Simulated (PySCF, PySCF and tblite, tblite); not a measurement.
# C₆H₁₂O: a scan of pseudorotation, part 4 of 4

PySCF and tblite. Atoms count from 0. The steps go on from the part before.

## (16) Couplings, coordinate held at 144: B3LYP/6-31G*+pcJ-1

What the job is given:

```
{"job": {"kind": "j", "xc": "B3LYP", "basis": {"default": "6-31G*", "H": "pcJ-1"}, "nuclei": ["H"], "every": 4, "pop": false}, "charge": 0, "multiplicity": 1}
C     -1.489652     0.164895     1.108917
C     -0.366539    -0.091797     0.107056
C     -0.569479    -1.458787    -0.549601
C      1.022098    -0.003031     0.762860
C      1.887074     0.542527    -0.369022
O      1.063019     1.447798    -1.072394
C     -0.286238     1.025554    -0.959581
H     -1.489189    -0.603532     1.879221
H     -2.454967     0.148878     0.607338
H     -1.365396     1.133549     1.587821
H     -0.561385    -2.243782     0.204114
H     -1.526504    -1.491729    -1.066524
H      0.217666    -1.665126    -1.270939
H      1.374602    -0.962910     1.132609
H      1.000349     0.711065     1.586750
H      2.765710     1.091126    -0.025040
H      2.216316    -0.269221    -1.035618
H     -0.641437     0.669696    -1.934574
H     -0.882231     1.898980    -0.675790
```

Output:

```text
coarse grid: 15048 points
cycle   1  E = -311.0435908845  dE =  7.552e-01  |g| = 6.798e-01  |ddm| = 3.498e+00
cycle   2  E = -310.9523973753  dE =  9.119e-02  |g| = 9.674e-01  |ddm| = 1.526e+00
cycle   3  E = -311.1452757977  dE = -1.929e-01  |g| = 1.075e-01  |ddm| = 9.664e-01
cycle   4  E = -311.1473251526  dE = -2.049e-03  |g| = 4.111e-02  |ddm| = 1.131e-01
cycle   5  E = -311.1477136841  dE = -3.885e-04  |g| = 7.874e-03  |ddm| = 4.441e-02
cycle   6  E = -311.1477257797  dE = -1.210e-05  |g| = 3.039e-03  |ddm| = 1.032e-02
cycle   7  E = -311.1477279477  dE = -2.168e-06  |g| = 1.819e-04  |ddm| = 2.675e-03
final grid: 142920 points
cycle   8  E = -311.0926037345  dE = -5.998e-05  |g| = 8.117e-03  |ddm| = 3.157e-02
cycle   9  E = -311.0925927575  dE =  1.098e-05  |g| = 1.059e-02  |ddm| = 1.689e-02
cycle  10  E = -311.0926205061  dE = -2.775e-05  |g| = 1.141e-03  |ddm| = 1.030e-02
cycle  11  E = -311.0926207560  dE = -2.499e-07  |g| = 2.841e-04  |ddm| = 1.195e-03
cycle  12  E = -311.0926207707  dE = -1.469e-08  |g| = 7.105e-05  |ddm| = 2.653e-04
cycle  13  E = -311.0926207717  dE = -9.481e-10  |g| = 2.568e-05  |ddm| = 8.123e-05
converged SCF energy = -311.0926207717

Indirect spin-spin couplings (Hz)
  i      j    bonds     total        FC       PSO       DSO        SD
  7 H    8 H    2    -13.706   -13.275     1.967    -2.399         -
  7 H    9 H    2    -13.360   -12.924     1.936    -2.372         -
  7 H   10 H    4      0.351    -0.078    -1.040     1.469         -
  7 H   11 H    4     -0.399    -0.252     0.318    -0.465         -
  7 H   12 H    4     -0.369     0.089     1.037    -1.495         -
  7 H   15 H    5     -0.263     0.046     0.799    -1.108         -
  7 H   16 H    5     -0.226     0.075     0.778    -1.080         -
  7 H   17 H    4      0.203     0.673     1.143    -1.613         -
  7 H   18 H    4      0.640     1.062     1.033    -1.456         -
  8 H    9 H    2    -13.308   -12.876     1.941    -2.372         -
  8 H   10 H    4     -0.389    -0.240     0.316    -0.465         -
  8 H   11 H    4      0.305    -0.126    -1.041     1.472         -
  8 H   12 H    4     -0.432     0.027     1.031    -1.490         -
  8 H   13 H    4     -0.972    -0.494     1.104    -1.581         -
  8 H   14 H    4      0.281     0.714     1.003    -1.436         -
  8 H   16 H    5     -0.345     0.021     0.907    -1.273         -
  8 H   17 H    4     -0.191    -0.233    -0.066     0.109         -
  8 H   18 H    4      0.234    -0.056    -0.607     0.896         -
  9 H   10 H    4     -0.316     0.145     1.052    -1.514         -
  9 H   11 H    4     -0.336     0.123     1.054    -1.513         -
  9 H   12 H    4      3.385     3.920     1.322    -1.858         -
  9 H   13 H    4     -0.415    -0.091     0.732    -1.056         -
  9 H   14 H    4      0.324    -0.277    -1.376     1.977         -
  9 H   15 H    5     -0.225    -0.023     0.451    -0.653         -
  9 H   16 H    5     -0.370     0.029     0.963    -1.361         -
  9 H   17 H    4     -0.238     0.162     0.908    -1.309         -
  9 H   18 H    4      0.345    -0.210    -1.237     1.792         -
 10 H   11 H    2    -13.571   -13.155     1.924    -2.340         -
 10 H   12 H    2    -13.327   -12.925     1.872    -2.274         -
 10 H   13 H    4      0.313    -0.177    -1.116     1.606         -
 10 H   14 H    4     -0.461    -0.146     0.730    -1.045         -
 10 H   17 H    4      0.677     1.105     1.049    -1.476         -
 10 H   18 H    4      1.641     2.149     1.237    -1.745         -
 11 H   12 H    2    -13.579   -13.186     1.877    -2.270         -
 11 H   13 H    4      0.347     0.796     1.064    -1.513         -
 11 H   14 H    4      1.778     2.301     1.285    -1.808         -
 11 H   15 H    5     -0.484     0.001     1.116    -1.602         -
 11 H   16 H    5     -0.308    -0.079     0.507    -0.736         -
 11 H   17 H    4      0.244    -0.249    -1.084     1.576         -
 11 H   18 H    4     -0.382    -0.190     0.453    -0.645         -
 12 H   14 H    4     -0.641    -0.111     1.182    -1.712         -
 12 H   15 H    5     -0.361    -0.036     0.672    -0.997         -
 12 H   16 H    5      0.603    -0.136    -1.842     2.580         -
 12 H   17 H    4      0.251    -0.129    -0.871     1.251         -
 12 H   18 H    4     -0.284     0.236     1.109    -1.630         -
 13 H   14 H    2    -12.007   -11.732     1.692    -1.967         -
 13 H   15 H    3      0.063     0.404     0.743    -1.084         -
 13 H   16 H    3      5.278     5.131    -0.151     0.298         -
 13 H   17 H    4     -0.559    -0.047     1.183    -1.695         -
 13 H   18 H    4     -1.138    -0.518     1.392    -2.012         -
 14 H   15 H    3      8.396     8.286    -0.140     0.250         -
 14 H   16 H    3     11.771    12.648     1.669    -2.545         -
 14 H   17 H    4     -0.966    -0.326     1.407    -2.046         -
 15 H   16 H    2     -8.887    -8.500     1.632    -2.019         -
 15 H   17 H    4     -1.290    -0.585     1.504    -2.209         -
 15 H   18 H    4     -1.204    -0.653     1.146    -1.697         -
 16 H   18 H    4     -0.748    -0.019     1.532    -2.261         -
 17 H   18 H    2     -9.156    -8.859     1.451    -1.749         -
```

Wall time 38 s (1 thread of Arm Neoverse V1, shared host); peak memory 0.99 GiB.

This run: HOMO -6.56 eV, LUMO 1.15 eV; dipole 1.62 D.

## (17) Couplings, coordinate held at 216: B3LYP/6-31G*+pcJ-1

What the job is given:

```
{"job": {"kind": "j", "xc": "B3LYP", "basis": {"default": "6-31G*", "H": "pcJ-1"}, "nuclei": ["H"], "every": 4, "pop": false}, "charge": 0, "multiplicity": 1}
C     -1.296556     0.377816     1.086214
C     -0.354323    -0.196661     0.028829
C     -0.875937    -1.538156    -0.473947
C      1.085021    -0.288255     0.581764
C      1.823913     0.886727    -0.086964
O      0.840214     1.695895    -0.695830
C     -0.180361     0.822403    -1.115584
H     -1.335386    -0.273004     1.957183
H     -2.303258     0.476467     0.685649
H     -0.949939     1.360509     1.397210
H     -0.964919    -2.240646     0.351645
H     -1.856961    -1.414800    -0.927813
H     -0.204325    -1.962130    -1.217589
H      1.550423    -1.237276     0.319715
H      1.092695    -0.192044     1.666183
H      2.374131     1.511074     0.618190
H      2.523496     0.514926    -0.850787
H      0.116108     0.306949    -2.042487
H     -1.072990     1.417664    -1.306921
```

Output:

```text
coarse grid: 15048 points
cycle   1  E = -311.0461594375  dE =  7.589e-01  |g| = 6.739e-01  |ddm| = 3.508e+00
cycle   2  E = -310.9532812231  dE =  9.288e-02  |g| = 9.656e-01  |ddm| = 1.557e+00
cycle   3  E = -311.1462879060  dE = -1.930e-01  |g| = 1.113e-01  |ddm| = 1.009e+00
cycle   4  E = -311.1485179940  dE = -2.230e-03  |g| = 4.094e-02  |ddm| = 1.198e-01
cycle   5  E = -311.1489026056  dE = -3.846e-04  |g| = 8.084e-03  |ddm| = 4.364e-02
cycle   6  E = -311.1489152395  dE = -1.263e-05  |g| = 3.171e-03  |ddm| = 1.039e-02
cycle   7  E = -311.1489175991  dE = -2.360e-06  |g| = 1.926e-04  |ddm| = 2.808e-03
final grid: 142920 points
cycle   8  E = -311.0938197006  dE = -5.443e-05  |g| = 8.183e-03  |ddm| = 3.027e-02
cycle   9  E = -311.0938077202  dE =  1.198e-05  |g| = 1.089e-02  |ddm| = 1.686e-02
cycle  10  E = -311.0938365171  dE = -2.880e-05  |g| = 1.195e-03  |ddm| = 1.028e-02
cycle  11  E = -311.0938367881  dE = -2.710e-07  |g| = 2.782e-04  |ddm| = 1.245e-03
cycle  12  E = -311.0938368025  dE = -1.437e-08  |g| = 6.979e-05  |ddm| = 2.844e-04
cycle  13  E = -311.0938368034  dE = -9.190e-10  |g| = 2.550e-05  |ddm| = 8.151e-05
converged SCF energy = -311.0938368034

Indirect spin-spin couplings (Hz)
  i      j    bonds     total        FC       PSO       DSO        SD
  7 H    8 H    2    -13.209   -12.796     1.937    -2.349         -
  7 H    9 H    2    -13.304   -12.897     1.887    -2.294         -
  7 H   10 H    4      0.253    -0.143    -0.966     1.363         -
  7 H   11 H    4     -0.431    -0.245     0.399    -0.585         -
  7 H   12 H    4     -0.491    -0.031     1.047    -1.507         -
  7 H   13 H    4     -0.491    -0.282     0.468    -0.678         -
  7 H   14 H    4      0.201    -0.308    -1.160     1.669         -
  7 H   15 H    5     -0.227    -0.014     0.496    -0.708         -
  7 H   16 H    5     -0.231     0.171     1.003    -1.405         -
  7 H   17 H    4      2.404     2.936     1.299    -1.831         -
  7 H   18 H    4      0.326     0.768     1.079    -1.521         -
  8 H    9 H    2    -13.486   -13.089     1.857    -2.253         -
  8 H   10 H    4     -0.348    -0.229     0.250    -0.369         -
  8 H   11 H    4      0.325    -0.106    -1.040     1.471         -
  8 H   12 H    4     -0.278     0.182     1.061    -1.520         -
  8 H   13 H    4      1.144     1.657     1.239    -1.752         -
  8 H   14 H    4      0.942     1.386     1.052    -1.496         -
  8 H   15 H    5     -0.322     0.071     0.884    -1.277         -
  8 H   16 H    5     -0.319     0.130     1.090    -1.539         -
  8 H   17 H    4     -0.273     0.059     0.750    -1.082         -
  8 H   18 H    4      0.363    -0.132    -1.080     1.576         -
  9 H   10 H    4     -0.393     0.076     1.055    -1.524         -
  9 H   11 H    4     -0.450    -0.002     1.010    -1.459         -
  9 H   12 H    4      3.179     3.712     1.318    -1.851         -
  9 H   13 H    4     -0.319     0.191     1.134    -1.644         -
  9 H   14 H    4      0.224    -0.137    -0.814     1.174         -
  9 H   16 H    5     -0.434    -0.007     0.944    -1.371         -
  9 H   17 H    4     -0.568    -0.006     1.186    -1.748         -
 10 H   11 H    2    -13.874   -13.443     1.975    -2.406         -
 10 H   12 H    2    -13.465   -13.031     1.951    -2.384         -
 10 H   14 H    4     -0.247    -0.249    -0.039     0.040         -
 10 H   15 H    5     -0.175     0.158     0.851    -1.184         -
 10 H   16 H    5     -0.258     0.009     0.662    -0.928         -
 10 H   17 H    4     -0.186     0.229     1.006    -1.421         -
 10 H   18 H    4     -0.815    -0.360     1.092    -1.547         -
 11 H   12 H    2    -13.245   -12.820     1.941    -2.366         -
 11 H   13 H    4      0.717     1.157     1.034    -1.473         -
 11 H   14 H    4     -0.373     0.114     1.153    -1.640         -
 11 H   16 H    5     -0.332    -0.017     0.751    -1.066         -
 12 H   13 H    4      0.291    -0.241    -1.216     1.749         -
 12 H   14 H    4     -0.417    -0.014     0.910    -1.314         -
 12 H   15 H    5     -0.307     0.062     0.849    -1.218         -
 12 H   17 H    4      0.363    -0.227    -1.330     1.920         -
 12 H   18 H    4     -0.324    -0.013     0.718    -1.029         -
 13 H   14 H    2    -12.611   -12.362     1.672    -1.921         -
 13 H   15 H    3      2.768     3.332     1.124    -1.688         -
 13 H   16 H    3     10.904    10.609    -0.460     0.755         -
 13 H   17 H    4     -0.159    -0.136     0.020    -0.042         -
 13 H   18 H    4     -1.129    -0.486     1.387    -2.029         -
 14 H   15 H    3     10.645    10.426    -0.330     0.549         -
 14 H   16 H    3      7.439     8.153     1.400    -2.114         -
 14 H   17 H    4     -0.895    -0.281     1.399    -2.013         -
 14 H   18 H    4      0.212     0.751     1.205    -1.744         -
 15 H   16 H    2     -9.416    -9.011     1.668    -2.073         -
 15 H   17 H    4     -1.449    -0.733     1.434    -2.150         -
 15 H   18 H    4     -0.408     0.240     1.426    -2.074         -
 16 H   17 H    4      0.441     0.207    -0.632     0.867         -
 16 H   18 H    4     -1.472    -0.781     1.390    -2.082         -
 17 H   18 H    2     -8.871    -8.540     1.466    -1.797         -
```

Run time: 38 s. Hardware: 1 thread of Arm Neoverse V1, shared host; peak memory 0.95 GiB.

Key values: HOMO -6.72 eV, LUMO 1.16 eV; dipole 1.47 D.

## (18) Couplings, coordinate held at 288: B3LYP/6-31G*+pcJ-1

What the job is given:

```
{"job": {"kind": "j", "xc": "B3LYP", "basis": {"default": "6-31G*", "H": "pcJ-1"}, "nuclei": ["H"], "every": 4, "pop": false}, "charge": 0, "multiplicity": 1}
C     -1.160843     0.455897     1.071610
C     -0.331637    -0.223183    -0.019541
C     -0.972333    -1.551954    -0.407022
C      1.131253    -0.381555     0.423345
C      1.736526     0.978594     0.082234
O      0.999613     1.495192    -1.014026
C     -0.162270     0.712750    -1.228797
H     -1.178791    -0.156901     1.970546
H     -2.184905     0.597872     0.732637
H     -0.745954     1.428862     1.321603
H     -1.029986    -2.208186     0.458594
H     -1.980098    -1.389709    -0.783044
H     -0.393052    -2.051734    -1.180334
H      1.612078    -1.165152    -0.164040
H      1.230229    -0.623143     1.479362
H      1.655945     1.674306     0.929125
H      2.789820     0.913545    -0.207154
H     -0.032565     0.130499    -2.152341
H     -1.013786     1.386177    -1.361591
```

Output:

```text
coarse grid: 15048 points
cycle   1  E = -311.0433385528  dE =  7.561e-01  |g| = 6.802e-01  |ddm| = 3.504e+00
cycle   2  E = -310.9530529109  dE =  9.029e-02  |g| = 9.659e-01  |ddm| = 1.547e+00
cycle   3  E = -311.1450584540  dE = -1.920e-01  |g| = 1.055e-01  |ddm| = 9.793e-01
cycle   4  E = -311.1470261732  dE = -1.968e-03  |g| = 4.088e-02  |ddm| = 1.125e-01
cycle   5  E = -311.1474098392  dE = -3.837e-04  |g| = 7.880e-03  |ddm| = 4.435e-02
cycle   6  E = -311.1474219661  dE = -1.213e-05  |g| = 3.015e-03  |ddm| = 1.029e-02
cycle   7  E = -311.1474240975  dE = -2.131e-06  |g| = 1.782e-04  |ddm| = 2.650e-03
final grid: 142920 points
cycle   8  E = -311.0932618106  dE = -5.651e-05  |g| = 7.980e-03  |ddm| = 3.000e-02
cycle   9  E = -311.0932515188  dE =  1.029e-05  |g| = 1.036e-02  |ddm| = 1.633e-02
cycle  10  E = -311.0932778727  dE = -2.635e-05  |g| = 1.147e-03  |ddm| = 9.906e-03
cycle  11  E = -311.0932781222  dE = -2.495e-07  |g| = 2.845e-04  |ddm| = 1.232e-03
cycle  12  E = -311.0932781372  dE = -1.506e-08  |g| = 6.664e-05  |ddm| = 2.710e-04
cycle  13  E = -311.0932781381  dE = -8.216e-10  |g| = 2.548e-05  |ddm| = 7.908e-05
converged SCF energy = -311.0932781381

Indirect spin-spin couplings (Hz)
  i      j    bonds     total        FC       PSO       DSO        SD
  7 H    8 H    2    -13.510   -13.098     1.926    -2.338         -
  7 H    9 H    2    -13.292   -12.895     1.858    -2.255         -
  7 H   10 H    4      0.291    -0.115    -0.990     1.395         -
  7 H   11 H    4     -0.412    -0.238     0.373    -0.547         -
  7 H   12 H    4     -0.411     0.049     1.052    -1.513         -
  7 H   13 H    4     -0.464    -0.116     0.810    -1.159         -
  7 H   14 H    4      0.308    -0.192    -1.142     1.643         -
  7 H   17 H    4      2.339     2.866     1.291    -1.818         -
  7 H   18 H    4      0.442     0.881     1.069    -1.508         -
  8 H    9 H    2    -13.814   -13.436     1.843    -2.221         -
  8 H   10 H    4     -0.360    -0.236     0.264    -0.387         -
  8 H   11 H    4      0.308    -0.135    -1.069     1.511         -
  8 H   12 H    4     -0.229     0.229     1.058    -1.516         -
  8 H   13 H    4      1.974     2.499     1.295    -1.820         -
  8 H   14 H    4      0.191     0.637     1.058    -1.504         -
  8 H   15 H    5     -0.316    -0.047     0.601    -0.869         -
  8 H   16 H    5     -0.597    -0.099     1.148    -1.645         -
  8 H   17 H    4     -0.385    -0.075     0.706    -1.016         -
  8 H   18 H    4      0.283    -0.204    -1.081     1.568         -
  9 H   10 H    4     -0.377     0.085     1.051    -1.514         -
  9 H   11 H    4     -0.437     0.010     1.004    -1.452         -
  9 H   12 H    4      3.317     3.849     1.322    -1.854         -
  9 H   13 H    4     -0.717    -0.179     1.203    -1.741         -
  9 H   15 H    5      0.670    -0.046    -1.784     2.499         -
  9 H   16 H    5     -0.345     0.018     0.746    -1.109         -
  9 H   17 H    4     -0.419     0.135     1.173    -1.727         -
 10 H   11 H    2    -13.933   -13.502     1.977    -2.408         -
 10 H   12 H    2    -13.511   -13.073     1.947    -2.385         -
 10 H   13 H    4     -0.174    -0.224    -0.138     0.188         -
 10 H   15 H    5     -0.254     0.029     0.725    -1.009         -
 10 H   16 H    5     -0.185     0.126     0.805    -1.116         -
 10 H   18 H    4     -0.673    -0.214     1.105    -1.563         -
 11 H   12 H    2    -13.383   -12.952     1.946    -2.377         -
 11 H   13 H    4      0.170     0.596     0.997    -1.423         -
 11 H   14 H    4     -1.006    -0.532     1.098    -1.573         -
 11 H   15 H    5     -0.369     0.004     0.921    -1.294         -
 12 H   13 H    4      0.331    -0.260    -1.359     1.950         -
 12 H   14 H    4     -0.429    -0.141     0.652    -0.939         -
 12 H   15 H    5     -0.355     0.037     0.956    -1.348         -
 12 H   16 H    5     -0.195    -0.009     0.427    -0.613         -
 12 H   17 H    4      0.370    -0.226    -1.336     1.933         -
 12 H   18 H    4     -0.315     0.003     0.740    -1.058         -
 13 H   14 H    2    -12.320   -12.055     1.684    -1.949         -
 13 H   15 H    3     11.511    12.359     1.610    -2.459         -
 13 H   16 H    3     10.076     9.921    -0.246     0.401         -
 13 H   17 H    4      0.191     0.014    -0.450     0.626         -
 13 H   18 H    4     -0.858    -0.228     1.340    -1.969         -
 14 H   15 H    3      6.681     6.499    -0.230     0.411         -
 14 H   16 H    3      0.340     0.727     0.825    -1.212         -
 14 H   17 H    4     -0.991    -0.399     1.324    -1.916         -
 15 H   16 H    2     -8.751    -8.383     1.624    -1.992         -
 15 H   18 H    4     -0.914    -0.522     0.732    -1.124         -
 16 H   17 H    4     -0.823    -0.443     0.704    -1.084         -
 16 H   18 H    4     -0.941    -0.230     1.558    -2.269         -
 17 H   18 H    2     -8.561    -8.255     1.451    -1.758         -
```

Wall time 38 s (1 thread of Arm Neoverse V1, shared host); peak memory 0.96 GiB.

Key values: HOMO -6.48 eV, LUMO 1.10 eV; dipole 1.69 D.

## (19) The scan in numbers

What the job is given:

```
{"job": {"smiles": "CC1(C)CCOC1", "charge": 0, "mult": 1, "motion": "pseudorotation", "what": "5-membered ring", "atoms": [1, 3, 4, 5, 6], "ring": [1, 3, 4, 5, 6], "study": "scan", "drives": [{"terms": [["phase", [1, 3, 4, 5, 6], 1]], "values": [0, 18, 36, 54, 72, 90, 108, 126, 144, 162, 180, 198, 216, 234, 252, 270, 288, 306, 324, 342], "periodic": true}], "seed": 750, "jobs": [{"kind": "nmr", "xc": "PBE0", "basis": "pcSseg-1", "every": 2}, {"kind": "j", "xc": "B3LYP", "basis": {"default": "6-31G*", "H": "pcJ-1"}, "nuclei": ["H"], "every": 4}], "xc": "PBE0", "basis": "pcSseg-1", "kind": "scan"}, "charge": 0, "multiplicity": 1}
C     -1.336820     0.347374     1.091070
C     -0.356629    -0.181396     0.043961
C     -0.836055    -1.526841    -0.491868
C      1.073996    -0.253982     0.626265
C      1.846056     0.838474    -0.133898
O      0.874909     1.692960    -0.694927
C     -0.187459     0.857311    -1.087414
H     -1.374424    -0.319887     1.949893
H     -2.337733     0.423050     0.671010
H     -1.027181     1.334285     1.426976
H     -0.929357    -2.244406     0.320331
H     -1.808491    -1.418056    -0.967579
H     -0.137666    -1.923781    -1.225576
H      1.524065    -1.232648     0.469159
H      1.065406    -0.047988     1.695314
H      2.491676     1.442619     0.504059
H      2.454196     0.389795    -0.934300
H      0.059316     0.350128    -2.033295
H     -1.067610     1.482239    -1.236642
```

Output:

```text
coordinate    xTB      DFT (kcal/mol)
     0.00    0.077    0.835
    18.00    0.000        -
    36.00    0.002    0.297
    54.00    0.082        -
    72.00    0.206    0.000
    89.90    0.374        -
   108.00    0.533    0.419
   126.00    0.586        -
   144.00    0.484    0.973
   162.10    0.263        -
   180.00    0.078    0.867
   198.00    0.000        -
   216.00    0.000    0.329
   234.00    0.082        -
   252.00    0.206    0.004
   269.90    0.374        -
   288.00    0.533    0.415
   306.00    0.585        -
   324.10    0.484    0.978
   342.10    0.264        -
```

Shieldings (ppm) of atoms that vary much, hydrogens weighed ten times:

```tsv
coordinate (°)	DFT energy (kcal/mol)	O5	H12	H9	C0	H16
0.0	0.83	263.0	30.43	30.53	156.8	27.52
36.0	0.30	270.2	30.13	30.76	159.1	27.41
72.0	0.00	286.8	30.12	30.87	160.3	27.46
108.0	0.42	291.5	30.19	30.83	158.6	27.51
144.0	0.97	277.7	30.27	30.69	156.1	27.71
180.0	0.87	263.0	30.53	30.43	154.4	28.00
216.0	0.33	270.3	30.76	30.14	155.4	27.86
252.0	0.00	286.9	30.87	30.13	158.9	27.56
288.0	0.41	291.5	30.83	30.19	158.9	27.48
324.1	0.98	277.8	30.69	30.27	157.0	27.55
```


```tsv
coordinate (°)	H14–H16	H13–H15	H14–H15	H13–H16	H10–H18	H11–H14
0.0	0.2	11.2	6.5	8.7	1.7	-0.5
72.0	8.6	2.1	12.2	9.4	2.4	2.1
144.0	11.8	0.1	8.4	5.3	1.6	1.8
216.0	7.4	2.8	10.6	10.9	-0.8	-0.4
288.0	0.3	11.5	6.7	10.1	-0.7	-1.0
```

## (20) Outcome

What follows sums up all 4 parts.

| quantity | value |
| --- | --- |
| energy range along the scan | DFT 0.98, xTB 0.59 kcal/mol |
| range of σ(O5) | 263.0 to 291.5 ppm |

What this shows: The coupling H14–H16 swings from 0.2 to 11.8 Hz along the coordinate. The DFT energy changes by 0.98 kcal/mol over the points computed, against kT of 0.59 kcal/mol at 298 K.
